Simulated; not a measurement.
# ClGeH2O: rigid scan of one bond length from a Python script

A script is to give a rigid scan of one bond length; the system is ClGeH2O.

Program: the Python package of the program. Level of theory: r2SCAN/def2-SVP. These are calculated values, not measurements.

## 1. The system

Bond lengths: O1–Ge2 1.800 Å, Ge2–Cl3 2.192 Å, Ge2–H4 1.544 Å, Ge2–H5 1.554 Å. Angles: O1–Ge2–Cl3 111.5°, O1–Ge2–H4 109.4°, O1–Ge2–H5 108.9°, Cl3–Ge2–H4 110.9°, Cl3–Ge2–H5 109.9°, H4–Ge2–H5 106.0°.

The script holds or builds the structure itself.

## 2. The code

File scan.py:

```python
import dft as az
import numpy as np


def main() -> None:
    geometry_ang = [
        ("O", (-0.3062, -0.5903, 1.6751)),
        ("Ge", (0.0833, -0.0765, -0.0056)),
        ("Cl", (-1.4034, 1.3365, -0.7801)),
        ("H", (0.1843, -1.3219, -0.9124)),
        ("H", (1.4919, 0.5786, -0.0185)),
    ]
    molecule = az.Crystal.molecule()
    for symbol, xyz in geometry_ang:
        molecule = molecule.atom(symbol, xyz)

    symbols = [site.symbol for site in molecule.cartesian_sites]
    start = np.array([site.position_ang for site in molecule.cartesian_sites])
    axis = (start[3] - start[1]) / np.linalg.norm(start[3] - start[1])
    moving = [3]
    lengths, energies = [1.359, 1.42, 1.482, 1.544, 1.606, 1.667, 1.729, 1.822], []
    for length in lengths:
        xyz = start.copy()
        xyz[moving] += (length - np.linalg.norm(start[3] - start[1])) * axis
        point = az.Crystal.molecule()
        for symbol, place in zip(symbols, xyz):
            point = point.atom(symbol, place.tolist())
        model = (
            point.calculation()
            .basis(gaussian="def2-SVP")
            .functional("r2scan")
            .spin("collinear", total=1)
        )
        report = model.run().report
        energies.append(report["free_energy_ev"])
        print(f"r = {length:6.3f} A  E = {energies[-1]:.5f} eV  <S^2> = {abs(report['mean_field']['state']['spin_squared']):.3f}")

    fit = np.polynomial.Polynomial.fit(lengths, np.array(energies) - min(energies), 4).convert()
    roots = [r.real for r in fit.deriv().roots() if abs(r.imag) < 1e-9 and fit.deriv(2)(r.real) > 0]
    r_e = min(roots, key=lambda r: abs(r - lengths[int(np.argmin(energies))]))
    print(f"minimum of the fit at {r_e:.4f} A, force constant {fit.deriv(2)(r_e):.2f} eV/A^2")


if __name__ == "__main__":
    main()
```

## 3. What the engine is handed

The engine receives this input (first run):

```yaml
crystal:
  periodic: [false, false, false]
  atoms:
    - { symbol: O, position_ang: [-0.3062, -0.5903, 1.6751] }
    - { symbol: Ge, position_ang: [0.0833, -0.0765, -0.0056] }
    - { symbol: Cl, position_ang: [-1.4034, 1.3365, -0.7801] }
    - { symbol: H, position_ang: [0.17220628985728156, -1.1727761721609749, -0.8038200360651775] }
    - { symbol: H, position_ang: [1.4919, 0.5786, -0.0185] }
basis:
  gaussian:
    orbitals: def2-SVP
hamiltonian:
  xc: r2scan
magnetization:
  spin_polarized: true
  initial_magnetization: 1.0
```

## 4. The run

Started as:

```
> python scan.py
```

Standard output:

```text
r =  1.359 A  E = -71104.69292 eV  <S^2> = 0.755
r =  1.420 A  E = -71104.90308 eV  <S^2> = 0.755
r =  1.482 A  E = -71105.00999 eV  <S^2> = 0.755
r =  1.544 A  E = -71105.03426 eV  <S^2> = 0.756
r =  1.606 A  E = -71104.99566 eV  <S^2> = 0.756
r =  1.667 A  E = -71104.91153 eV  <S^2> = 0.756
r =  1.729 A  E = -71104.79132 eV  <S^2> = 0.757
r =  1.822 A  E = -71104.56625 eV  <S^2> = 0.758
minimum of the fit at 1.5340 A, force constant 17.14 eV/A^2
```

Wall time 2.1 min (1 thread of Arm Neoverse V2, shared host); peak memory 0.26 GiB.

## 5. What changed from run to run

The engine's inputs for some of the other runs:

Run 3, against run 1:

```diff
@@ -7 +7 @@
-    - { symbol: H, position_ang: [0.17220628985728156, -1.1727761721609749, -0.8038200360651775] }
+    - { symbol: H, position_ang: [0.18025299600330483, -1.2719976358664937, -0.8760651165920478] }
```

Run 5, against run 1:

```diff
@@ -7 +7 @@
-    - { symbol: H, position_ang: [0.17220628985728156, -1.1727761721609749, -0.8038200360651775] }
+    - { symbol: H, position_ang: [0.18836512252449905, -1.372025778138724, -0.9488975554971855] }
```

Run 6, against run 1:

```diff
@@ -7 +7 @@
-    - { symbol: H, position_ang: [0.17220628985728156, -1.1727761721609749, -0.8038200360651775] }
+    - { symbol: H, position_ang: [0.19235576540992522, -1.4212331707081276, -0.9847264165714871] }
```

Lines on the test bed's own set-up are left out of the output.

## 6. Run by run

One row for each of the 8 runs:

| run | distance (Å) | energy from run 4 (eV) | <S²> | SCF cycles | CPU time (s) |
| --- | --- | --- | --- | --- | --- |
| 1 | 1.36 | 0.3413 | 0.76 | 40 | 14 |
| 2 | 1.42 | 0.1312 | 0.76 | 39 | 14 |
| 3 | 1.48 | 0.0243 | 0.76 | 41 | 14 |
| 4 | 1.54 | 0.0000 | 0.76 | 52 | 17 |
| 5 | 1.61 | 0.0386 | 0.76 | 48 | 17 |
| 6 | 1.67 | 0.1227 | 0.76 | 50 | 16 |
| 7 | 1.73 | 0.2429 | 0.76 | 52 | 17 |
| 8 | 1.82 | 0.4680 | 0.76 | 49 | 16 |

## 7. What came out

| quantity | value |
| --- | --- |
| bond length at the fit's minimum | 1.5340 Å |
| runs compared | 8 |
| range of energy | 0.468 eV |
| lowest point, distance (Å) | 1.54 |

The curve has its lowest point inside the range, at 1.54. The ends stand 0.341 and 0.468 eV above it. Caveats:
- The rest of the molecule is held rigid at a force-field or estimated start geometry, and the basis set is modest; single-reference methods fail as a bond breaks.
- The species is open-shell (spin multiplicity 2).
